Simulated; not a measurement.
# Cu, 1 atoms: a single-point run on a GPU

Aim: a converged self-consistent solution for Cu in a cell of 1 atom, and what it costs in time.

Computed with an electronic-structure code early development (run time, single point, PBE, PAW, unless a step's input says otherwise).

## (1) The system as given

It takes space group Fm-3m (No. 225, cubic). The conventional cell has a = 3.615 Å, b = 3.615 Å, c = 3.615 Å, α = 90.00°, β = 90.00°, γ = 90.00°. Around Cu (site symmetry m-3m) lie 12 Cu at 2.56 Å.

Structure file:

```cif
data_structure
_symmetry_space_group_name_H-M 'Fm-3m'
_symmetry_Int_Tables_number 225
_cell_length_a 3.6149
_cell_length_b 3.6149
_cell_length_c 3.6149
_cell_angle_alpha 90.000
_cell_angle_beta 90.000
_cell_angle_gamma 90.000
_cell_volume 47.24
loop_
_atom_site_label
_atom_site_type_symbol
_atom_site_symmetry_multiplicity
_atom_site_Wyckoff_symbol
_atom_site_fract_x
_atom_site_fract_y
_atom_site_fract_z
_atom_site_occupancy
Cu1 Cu 4 a 0.00000 0.00000 0.00000 1
```

## (2) The run

Input file input.yaml:

```yaml
crystal:
  lattice:
    - [0.0, 1.80745, 1.80745]
    - [1.80745, 0.0, 1.80745]
    - [1.80745, 1.80745, 0.0]
  atoms:
    - { symbol: Cu, position: [0.0, 0.0, 0.0] }

basis:
  ecutwfc: 420 eV

kpoints:
  mp_grid:
    grid: [16, 16, 16]
    shift: [0, 0, 0]

hamiltonian:
  xc: pbe
  pseudopotentials: { kind: paw }

scf:
  max_iter: 80
  n_bands: 22
  convergence:
    dr2_threshold: 1.0e-9 eV
  occupations:
    method: cold
    width: 0.2 eV

output:
  atomic_orbital_hamiltonian:
    basis:
      construction: confined-split-norm/1
      species:
        - species: Cu
          shells:
            - tabulated:    { label: 3S }  # semicore: the whole table, one function
            - tabulated:    { label: 3P }
            - tabulated:    { label: 3D, confinement: { radius: 4.5, window: 1.2 }, zetas: 2 }
            - tabulated:    { label: 4S, confinement: { radius: 4.5, window: 1.2 }, zetas: 2 }
            # The file's 3P is the p state without a node, so the 4p is the state with one.
            - solved:       { label: 4P, l: p, radial_index: 1, confinement: { radius: 4.5, window: 1.2 }, zetas: 2 }
            - polarisation: { of: 4P }  # a d shell
```

Launch:

```
$ dft run input --backend cuda --devices 1 --threads 11 --events-out ev
```

The file ev holds the program's event stream: a line an event, wall_s in seconds from launch. This is an excerpt: events on set-up of hardware, phases and memory, routine notices, empty fields, the tables of k points, levels and occupations and some bookkeeping fields are left out, and numbers are rounded. The stream was stored slimmed: long arrays are kept only as their count, sum of squares and largest size, and of events that repeat many times not all were kept.

ev:

```text
{"event":"step_started","wall_s":0.028,"data":{"kind":"scf"}}
{"event":"scf_started","wall_s":0.254,"data":{"index":0,"role":"production"}}
{"event":"scf_iter","wall_s":0.483,"data":{"iter":1,"output_side_evaluated":false,"harris_foulkes_ev":-6626.091205,"e_count_term_ev":0.0,"delta":0.26793,"dr2_ev":5.073694,"dr2_onsite_ev":0.532972,"dr2_onsite_gated":true,"dr2_pauli_tau_gated":false,"ethr_ev":0.1,"mixer_reset":false}}
{"event":"scf_iter","wall_s":0.567,"data":{"iter":2,"output_side_evaluated":false,"harris_foulkes_ev":-6626.778255,"e_count_term_ev":0.0,"abs_delta_harris_foulkes_plus_count_term_ev":0.68705,"abs_delta_electron_count_residual_priced_ev":0.0,"delta":0.285334,"dr2_ev":4.813703,"dr2_onsite_ev":0.134216,"dr2_onsite_gated":true,"dr2_pauli_tau_gated":false,"band_drift_ev":5.991312,"ethr_ev":0.0267,"mixer_reset":false}}
{"event":"scf_iter","wall_s":0.747,"data":{"iter":3,"output_side_evaluated":false,"harris_foulkes_ev":-6625.195201,"e_count_term_ev":0.0,"abs_delta_harris_foulkes_plus_count_term_ev":1.583055,"abs_delta_electron_count_residual_priced_ev":0.0,"delta":0.01189,"dr2_ev":0.01345,"dr2_onsite_ev":0.02694,"dr2_onsite_gated":true,"dr2_pauli_tau_gated":false,"band_drift_ev":3.444681,"ethr_ev":9.336e-05,"mixer_reset":false,"period2_ratio":0.178291}}
{"event":"scf_iter","wall_s":0.815,"data":{"iter":4,"output_side_evaluated":false,"harris_foulkes_ev":-6625.184549,"e_count_term_ev":0.0,"abs_delta_harris_foulkes_plus_count_term_ev":0.01065,"abs_delta_electron_count_residual_priced_ev":0.0,"delta":0.01097,"dr2_ev":0.0103,"dr2_onsite_ev":0.0007907,"dr2_onsite_gated":true,"dr2_pauli_tau_gated":false,"band_drift_ev":0.0936,"ethr_ev":7.076e-05,"mixer_reset":false,"period2_ratio":1.044589}}
{"event":"scf_iter","wall_s":0.872,"data":{"iter":5,"output_side_evaluated":false,"harris_foulkes_ev":-6625.183507,"e_count_term_ev":0.0,"abs_delta_harris_foulkes_plus_count_term_ev":0.001041,"abs_delta_electron_count_residual_priced_ev":0.0,"delta":0.009039,"dr2_ev":0.005505,"dr2_onsite_ev":0.0005207,"dr2_onsite_gated":true,"dr2_pauli_tau_gated":false,"band_drift_ev":0.215374,"ethr_ev":5.423e-05,"mixer_reset":false,"period2_ratio":0.629463}}
{"event":"scf_iter","wall_s":0.927,"data":{"iter":6,"output_side_evaluated":false,"harris_foulkes_ev":-6625.182712,"e_count_term_ev":0.0,"abs_delta_harris_foulkes_plus_count_term_ev":0.0007951,"abs_delta_electron_count_residual_priced_ev":0.0,"delta":0.003667,"dr2_ev":0.0009124,"dr2_onsite_ev":0.0001442,"dr2_onsite_gated":true,"dr2_pauli_tau_gated":false,"band_drift_ev":0.05043,"ethr_ev":2.898e-05,"mixer_reset":false,"period2_ratio":0.500651}}
{"event":"scf_iter","wall_s":0.982,"data":{"iter":7,"output_side_evaluated":false,"harris_foulkes_ev":-6625.182552,"e_count_term_ev":0.0,"abs_delta_harris_foulkes_plus_count_term_ev":0.0001601,"abs_delta_electron_count_residual_priced_ev":0.0,"delta":0.0006508,"dr2_ev":2.844e-05,"dr2_onsite_ev":8.162e-06,"dr2_onsite_gated":true,"dr2_pauli_tau_gated":false,"band_drift_ev":0.02913,"ethr_ev":4.802e-06,"mixer_reset":false,"period2_ratio":1.853403}}
{"event":"scf_iter","wall_s":1.042,"data":{"iter":8,"output_side_evaluated":false,"harris_foulkes_ev":-6625.182548,"e_count_term_ev":0.0,"abs_delta_harris_foulkes_plus_count_term_ev":3.989e-06,"abs_delta_electron_count_residual_priced_ev":0.0,"delta":0.0001043,"dr2_ev":6.205e-07,"dr2_onsite_ev":1.444e-06,"dr2_onsite_gated":true,"dr2_pauli_tau_gated":false,"band_drift_ev":0.005219,"ethr_ev":1.497e-07,"mixer_reset":false,"period2_ratio":1.351368}}
{"event":"scf_iter","wall_s":1.162,"data":{"iter":9,"output_side_evaluated":false,"harris_foulkes_ev":-6625.182548,"e_count_term_ev":0.0,"abs_delta_harris_foulkes_plus_count_term_ev":3.665e-08,"abs_delta_electron_count_residual_priced_ev":0.0,"delta":3.594e-06,"dr2_ev":6.092e-10,"dr2_onsite_ev":5.282e-09,"dr2_onsite_gated":true,"dr2_pauli_tau_gated":false,"band_drift_ev":0.0004073,"ethr_ev":3.266e-09,"mixer_reset":false,"period2_ratio":1.365784}}
{"event":"scf_iter","wall_s":2.296,"data":{"iter":10,"free_energy_ev":-6625.182548,"output_side_evaluated":true,"harris_foulkes_ev":-6625.182548,"e_count_term_ev":0.0,"abs_delta_harris_foulkes_plus_count_term_ev":4.147e-10,"abs_delta_electron_count_residual_priced_ev":0.0,"delta":9.043e-07,"dr2_ev":6.171e-11,"dr2_onsite_ev":2.372e-11,"dr2_onsite_gated":true,"dr2_pauli_tau_gated":false,"band_drift_ev":8.778e-06,"ethr_ev":3.206e-12,"mixer_reset":false}}
{"event":"scf_done","wall_s":2.296,"data":{"n_iterations":10,"n_hpsi":129073,"n_hpsi_bands":20152,"free_energy_ev":-6625.182548,"lagrangian_ev":-6625.182548,"components":{"e_band":-367.150116,"e_kinetic":261.787618,"e_local":-4504.232314,"e_nonlocal":889.813574,"e_hartree":1907.927248,"e_xc":-69.019934,"e_vxc":-89.124497,"e_exx":0.0,"e_hubbard":0.0,"e_vhub":0.0,"e_paw":-1814.916194,"e_vpaw":-741.249468,"e_augmentation_tail":0.001028,"e_vtau":0.0,"e_constraint_dc":0.0,"e_ewald":-3296.544887,"e_disp":0.0,"e_smearing":0.001314,"e_veff_alias":2.728e-12,"e_penalty":0.0},"n_electrons":19.0,"fermi_energy_ev":16.317616,"magnetization_mub":0.0,"absolute_magnetization_mub":0.0,"n_hpsi_unsolved_levels":870,"missing_band_search":"none_missing","greatest_one_centre_occupation":{"electrons":0.99955,"limit":2.0,"site":0,"element":"Cu","l":0},"post_processed":false,"stopped_at_budget":false,"ns_held":false,"mixing_algorithm":"MSR1","smeared_filling":{"scheme":"cold","width_ev":0.2,"n_electrons":19.0,"closing_solve_kept_this_fill":false,"levels":[{"level_ev":16.317616,"level_is":"rising_crossing","electrons_over_target":0.0,"electrons_over_target_per_electron":0.0}]},"dielectric_reading":{"why":"fill_not_monotonic"}}}
{"event":"atomic_orbital_hamiltonian","wall_s":2.308,"data":{"written":0,"total":2052}}
{"event":"atomic_orbital_hamiltonian","wall_s":3.875,"data":{"written":2052,"total":2052}}
{"event":"finished","wall_s":3.878,"data":{"n_iterations":10,"converged":true,"free_energy_ev":-6625.182548,"memory":{"peak_rss_gib":1.433105}}}
{"event":"device_alloc_peak","wall_s":3.893,"data":{"alloc_peak_gib":[0.40576]}}
{"event":"step_finished","wall_s":3.893,"data":{"kind":"scf"}}
```

Run time: 5.1 s. Hardware: 1 × NVIDIA GB300 with 11 threads of Arm Neoverse V2 (Grace), host not shared; peak host memory 1.4 GiB. Peak allocation on the GPU: 0.41 GiB.

## (3) Read from the stream

Residual in the first SCF:

pass, log10 dr2 and a bar:
```
        1        0.7 ##############################
        2        0.7 ##############################
        3       -1.9 #######################
        4       -2.0 #######################
        5       -2.3 ######################
        6       -3.0 ####################
        7       -4.5 ################
        8       -6.2 ###########
        9       -9.2 ###
       10      -10.2
```

Time by stage:

| stage | seconds | share (%) |
| --- | --- | --- |
| start-up | 0.25 | 7 |
| first SCF | 2 | 52 |
| all after it | 1.6 | 41 |

## (4) What came out

```
                      quantity                                                                                 value
time per pass of the first SCF                                                                                 0.2 s
                   free energy                                                    -6625.1825 eV (-6625.1825 eV/atom)
          electrons solved for                                                                                    19
             SCF passes in all                                                                                    10
                     wall time  5.1 s (1 × NVIDIA GB300 with 11 threads of Arm Neoverse V2 (Grace), host not shared)
```

**Reading.** Of the time up to the last event, 52 % went to the first SCF.
